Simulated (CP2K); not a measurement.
**C2H9BSSi (SMILES BC([SiH3])SC), step by step**

Aim: a structure relaxation (GFN2-xTB), then molecular dynamics (GFN2-xTB) of C2H9BSSi. 

Program for the calculation: CP2K 2026.2.

4 further runs of the same task are left out: 1 that didn't finish, 3 set aside as unsound or not needed.

### Step 1. The structure to begin with

The species is C2H9BSSi (14 atoms), meant as a singlet with charge 0. As SMILES, `BC([SiH3])SC`. Geometry: a rough force-field guess. This is one conformer, not always the lowest. The run starts from this shape.

Bond lengths: B1–C2 1.522 Å, C2–Si3 1.852 Å, C2–S4 1.807 Å, S4–C5 1.794 Å, B1–H6 1.243 Å, B1–H7 1.188 Å, C2–H8 1.099 Å, Si3–H9 1.529 Å, Si3–H10 1.437 Å, Si3–H11 1.486 Å, C5–H12 1.135 Å, C5–H13 1.121 Å, C5–H14 1.073 Å. Some angles: B1–C2–Si3 108.4°, B1–C2–S4 111.3°, Si3–C2–S4 107.6°, C2–S4–C5 98.2°, B1–C2–H8 109.0°, Si3–C2–H8 107.9°, S4–C2–H8 112.5°, C2–B1–H6 122.1°, C2–B1–H7 123.1°, C2–Si3–H9 109.7°.

### Step 2. A structure relaxation at GFN2-xTB (run 1)

Contents of job.inp:

```
&GLOBAL
    PROJECT job
    RUN_TYPE GEO_OPT
    PRINT_LEVEL LOW
&END GLOBAL

&FORCE_EVAL
    METHOD Quickstep
    &DFT
        CHARGE 0
        MULTIPLICITY 1
        &QS
            METHOD XTB
            EPS_DEFAULT 1.0E-10
            &XTB
                GFN_TYPE TBLITE
                &TBLITE
                    METHOD GFN2
                &END TBLITE
                CHECK_ATOMIC_CHARGES F
            &END XTB
        &END QS
        # isolated system
        &POISSON
            PERIODIC NONE
            POISSON_SOLVER ANALYTIC
        &END POISSON
        # SCF settings
        &SCF
            SCF_GUESS ATOMIC
            EPS_SCF 1.0E-07
            MAX_SCF 150
            ADDED_MOS 4
            &DIAGONALIZATION
                ALGORITHM STANDARD
            &END DIAGONALIZATION
            &MIXING
                METHOD DIRECT_P_MIXING
                ALPHA 0.4
            &END MIXING
            &SMEAR ON
                METHOD FERMI_DIRAC
                ELECTRONIC_TEMPERATURE [K] 300
            &END SMEAR
        &END SCF
        # extra output
        &PRINT
            &MOMENTS
                PERIODIC F
                REFERENCE COM
                MAX_MOMENT 1
            &END MOMENTS
            &MULLIKEN OFF
            &END MULLIKEN
            &HIRSHFELD OFF
            &END HIRSHFELD
        &END PRINT
    &END DFT
    # structure
    &SUBSYS
        # box in angstrom
        &CELL
            ABC [angstrom] 14.5 15.2 12.8
            PERIODIC NONE
        &END CELL
        &COORD
            B      5.638850     9.276050     6.777550
            C      6.790850     8.298350     6.594650
            Si     8.337150     9.269050     6.284850
            S      6.523350     7.226950     5.164950
            C      7.431450     5.792850     5.746550
            H      5.300450    10.071550     5.884950
            H      4.997650     9.344750     7.775250
            H      6.929550     7.731150     7.525950
            H      8.608250    10.198050     7.469150
            H      8.245650    10.048050     5.081350
            H      9.502350     8.350650     6.202950
            H      8.506750     6.104550     5.930750
            H      6.958650     5.445350     6.701550
            H      7.363750     5.001950     5.024750
        &END COORD
    &END SUBSYS
&END FORCE_EVAL

# ionic moves
&MOTION
    &GEO_OPT
        OPTIMIZER LBFGS
        MAX_ITER 100
        MAX_FORCE 4.5E-04
        RMS_FORCE 3.0E-04
    &END GEO_OPT
    &PRINT
        &TRAJECTORY
            &EACH
                GEO_OPT 1
            &END EACH
        &END TRAJECTORY
        &FORCES ON
            &EACH
                GEO_OPT 1
            &END EACH
        &END FORCES
        &RESTART OFF
        &END RESTART
        &RESTART_HISTORY OFF
        &END RESTART_HISTORY
    &END PRINT
&END MOTION
```

Started as:

```
OMP_NUM_THREADS=1 cp2k.psmp -i job.inp > job.out 2>&1
```

The log of the run:

```text
CP2K| version string:                                       CP2K version 2026.2
[...]
 GLOBAL| Method name                                                        CP2K
[...]
 GLOBAL| Run type                                                        GEO_OPT
[...]
                             - Atoms:                                         14
[...]
                             - Spherical basis functions:                     39
[...]
 Number of electrons:                                                         30
[...]
  *** SCF run converged in    19 steps ***
[...]
 ENERGY| Total FORCE_EVAL ( QS ) energy [hartree]            -15.037781183700794
[...]
 OPT| Step number                                                              1
[...]
 OPT| Total energy [hartree]                                      -15.0462858580
[...]
 OPT| Step number                                                             35
[...]
 OPT| Total energy [hartree]                                      -15.0527205376
[...]
 OPT| Step number                                                             36
[...]
 OPT| Total energy [hartree]                                      -15.0527232188
[...]
 ***                    GEOMETRY OPTIMIZATION COMPLETED                      ***
[...]
  *** SCF run converged in     3 steps ***
[...]
  Fermi energy:                                                -0.27842101982469
[...]
 TB_DIPOLE| Moment [Debye]          2.06550827       0.08513660       0.86699272
 TB_DIPOLE| Derivative [a.u.]       0.00000000       0.00000000       0.00000000
 ENERGY| Total FORCE_EVAL ( QS ) energy [hartree]            -15.052723218764230
[...]
```

It took 2.4 s on 1 thread of Arm Neoverse V1, shared host.

The path in brief:

```
step  energy from the first frame kept (eV)  largest force (eV/Å)
   1                                 0.0000                1.1043
   3                                -0.0517                0.3664
   5                                -0.0731                0.5972
   7                                -0.0837                0.1294
   9                                -0.0958                0.2692
  11                                -0.1112                0.2092
  13                                -0.1286                0.2504
  15                                -0.1438                0.1944
  17                                -0.1520                0.1868
  19                                -0.1573                0.1067
  21                                -0.1624                0.3751
  23                                -0.1668                0.0821
  25                                -0.1703                0.1778
  27                                -0.1730                0.0535
  29                                -0.1739                0.0485
  31                                -0.1744                0.0465
  33                                -0.1748                0.0287
  35                                -0.1751                0.0473
  37                                -0.1752                0.0223
```

After the run. Bond lengths: B1–C2 1.536 Å, C2–Si3 1.928 Å, C2–S4 1.839 Å, S4–C5 1.816 Å, B1–H6 1.169 Å, B1–H7 1.170 Å, C2–H8 1.088 Å, Si3–H9 1.465 Å, Si3–H10 1.458 Å, Si3–H11 1.467 Å, C5–H12 1.087 Å, C5–H13 1.087 Å, C5–H14 1.085 Å. Some angles: B1–C2–Si3 105.4°, B1–C2–S4 117.1°, Si3–C2–S4 103.1°, C2–S4–C5 100.0°, B1–C2–H8 115.1°, Si3–C2–H8 108.5°, S4–C2–H8 106.7°, C2–B1–H6 121.0°, C2–B1–H7 118.1°, C2–Si3–H9 110.2°.

### Step 3. Molecular dynamics at GFN2-xTB (NVE dynamics) (run 2)

Contents of job.py:

```python
import numpy as np
from ase import Atoms
from ase.calculators.cp2k import CP2K
from ase import units
from ase.md.verlet import VelocityVerlet
from ase.md.velocitydistribution import MaxwellBoltzmannDistribution, Stationary, ZeroRotation

atoms = Atoms(['B', 'C', 'Si', 'S', 'C', 'H', 'H', 'H', 'H', 'H', 'H', 'H', 'H', 'H'],
              positions=[(5.593364, 9.372892, 6.769071),
                         (6.688282, 8.306624, 6.614466),
                         (8.326816, 9.288652, 6.355658),
                         (6.606862, 7.230610, 5.125066),
                         (7.498016, 5.772748, 5.740819),
                         (4.982665, 9.747647, 5.846014),
                         (5.420083, 9.836225, 7.829418),
                         (6.813054, 7.646453, 7.469758),
                         (8.593437, 10.142882, 7.515097),
                         (8.223346, 10.069363, 5.128440),
                         (9.398371, 8.294554, 6.234013),
                         (8.525891, 6.033045, 5.981048),
                         (6.986728, 5.378287, 6.615297),
                         (7.477786, 5.039318, 4.941033)])
atoms.set_cell([14.4, 15.1, 12.9])
atoms.center()
cp2k_input = """
&FORCE_EVAL
  METHOD QUICKSTEP
  &DFT
    CHARGE 0
    MULTIPLICITY 1
    &QS
      METHOD XTB
      EPS_DEFAULT 1.0E-10
      &XTB
        GFN_TYPE TBLITE
        &TBLITE
          METHOD GFN2
        &END TBLITE
        CHECK_ATOMIC_CHARGES F
      &END XTB
    &END QS
    &POISSON
      PERIODIC NONE
      POISSON_SOLVER ANALYTIC
    &END POISSON
    &SCF
      SCF_GUESS ATOMIC
      EPS_SCF 1.0E-07
      MAX_SCF 150
      ADDED_MOS 4
      &DIAGONALIZATION
        ALGORITHM STANDARD
      &END DIAGONALIZATION
      &MIXING
        METHOD DIRECT_P_MIXING
        ALPHA 0.4
      &END MIXING
      &SMEAR ON
        METHOD FERMI_DIRAC
        ELECTRONIC_TEMPERATURE [K] 300
      &END SMEAR
    &END SCF
    &PRINT
      &MOMENTS
        PERIODIC F
        REFERENCE COM
        MAX_MOMENT 1
      &END MOMENTS
      &MULLIKEN OFF
      &END MULLIKEN
      &HIRSHFELD OFF
      &END HIRSHFELD
    &END PRINT
  &END DFT
  &SUBSYS
  &END SUBSYS
&END FORCE_EVAL
"""
cp2k = CP2K(command="cp2k.psmp -s", label="gas", inp=cp2k_input, basis_set=None, basis_set_file=None, potential_file=None, pseudo_potential=None, xc=None, cutoff=None, max_scf=None, charge=None, uks=False,
            force_eval_method=None, print_level="LOW", poisson_solver=None, stress_tensor=False)
atoms.calc = cp2k
MaxwellBoltzmannDistribution(atoms, temperature_K=500, rng=np.random.default_rng(1283))
Stationary(atoms)
ZeroRotation(atoms)
dyn = VelocityVerlet(atoms, timestep=0.5 * units.fs, trajectory="md.traj")
def report():
    print(f"{dyn.nsteps:4d} {atoms.get_potential_energy():16.6f} {atoms.get_kinetic_energy():10.6f} {atoms.get_temperature():8.1f}")
dyn.attach(report)
print("step   Epot/eV   Ekin/eV   T/K")
dyn.run(50)
```

Started as:

```
OMP_NUM_THREADS=1 python job.py
```

The log of the run, cut to the lines that bear on the results:

```text
job.py:82: DeprecationWarning: Use thermalize_momenta
  MaxwellBoltzmannDistribution(atoms, temperature_K=500, rng=np.random.default_rng(1283))
step   Epot/eV   Ekin/eV   T/K
   0      -409.605430   0.930581    514.2
   1      -409.592993   0.918267    507.4
   2      -409.558799   0.884489    488.8
   3      -409.509581   0.835898    461.9
   4      -409.455272   0.782248    432.3
   5      -409.406218   0.733670    405.4
   6      -409.369870   0.697463    385.4
   7      -409.348489   0.675881    373.5
   8      -409.339044   0.666028    368.0
   9      -409.335159   0.661703    365.7
  10      -409.329815   0.656024    362.5
  11      -409.317479   0.643511    355.6
  12      -409.295063   0.621069    343.2
  13      -409.261925   0.588026    324.9
  14      -409.219464   0.545755    301.6
  15      -409.170744   0.497312    274.8
  16      -409.120277   0.447192    247.1
  17      -409.073695   0.400982    221.6
  18      -409.036922   0.364509    201.4
  19      -409.014657   0.342356    189.2
  20      -409.008616   0.336169    185.8
  21      -409.016540   0.343726    189.9
  22      -409.032804   0.359544    198.7
  23      -409.050549   0.376936    208.3
  24      -409.064309   0.390560    215.8
  25      -409.071906   0.398259    220.1
  26      -409.074811   0.401422    221.8
[... 11 lines of this table left out ...]
  38      -409.157720   0.484566    267.8
  39      -409.174958   0.501573    277.2
  40      -409.191895   0.518311    286.4
  41      -409.205473   0.531799    293.9
  42      -409.214206   0.540559    298.7
  43      -409.218329   0.544766    301.0
  44      -409.218933   0.545421    301.4
  45      -409.216688   0.543144    300.1
  46      -409.211162   0.537544    297.0
  47      -409.201420   0.527791    291.7
  48      -409.187520   0.514026    284.0
  49      -409.171624   0.498386    275.4
  50      -409.157593   0.484607    267.8
```

gas.out, cut to the lines that bear on the results:

```text
CP2K| version string:                                       CP2K version 2026.2
[...]
 GLOBAL| Method name                                                        CP2K
[...]
 GLOBAL| Run type                                                   ENERGY_FORCE
[...]
 *** WARNING in qs_kind_types.F:2330 :: Information provided in the input ***
 *** file regarding BASIS for KIND <B> will be ignored!                   ***
 *** WARNING in qs_kind_types.F:2330 :: Information provided in the input ***
 *** file regarding BASIS for KIND <C> will be ignored!                   ***
 *** WARNING in qs_kind_types.F:2330 :: Information provided in the input ***
 *** file regarding BASIS for KIND <Si> will be ignored!                  ***
 *** WARNING in qs_kind_types.F:2330 :: Information provided in the input ***
 *** file regarding BASIS for KIND <S> will be ignored!                   ***
 *** WARNING in qs_kind_types.F:2330 :: Information provided in the input ***
[... 90 lines left out ...]
  Electronic entropic energy:                                  -0.00000000000000
[...]
  *** SCF run converged in    14 steps ***
[...]
  Fermi energy:                                                -0.28436335771979
[...]
```

Run time: 4.2 s. Hardware: 1 thread of Arm Neoverse V1, shared host.

The path in brief:

```
step  potential energy change (eV)  largest force (eV/Å)  temperature (K)
   0                        0.0000                0.0223              514
   3                        0.0958                1.4010              462
   6                        0.2356                1.8620              385
   9                        0.2703                1.5433              366
  12                        0.3104                2.0880              343
  15                        0.4347                2.6811              275
  18                        0.5685                2.7836              201
  21                        0.5889                2.3604              190
  24                        0.5411                2.2899              216
  27                        0.5286                1.9345              223
  30                        0.5004                1.4116              239
  33                        0.4736                1.6454              253
  36                        0.4703                1.7743              255
  39                        0.4305                2.0646              277
  42                        0.3912                1.7892              299
  45                        0.3887                1.7922              300
  48                        0.4179                1.2921              284
  50                        0.4478                1.8291              268
```

### Step 4. Outcome

```
                                                  quantity         value
                  run 1, GFN2-xTB: total energy at the end  -15.05272 Eh
run 1, GFN2-xTB: dipole moment (from atomic charges alone)        2.24 D
       run 2, GFN2-xTB: potential energy of the last frame  -15.03627 Eh
```

**Reading.** The dipole (run 1, GFN2-xTB) comes from point charges on the atoms alone, without atomic dipoles, so it is partial. The optimisation (run 1, GFN2-xTB) took 36 steps and changed the energy by -0.407 eV. The run spans only 25 fs, so it is not equilibrated: the temperature averages 264 K over its second half, against 514 K at the start, as kinetic energy flows into the vibrations of a start near a minimum.
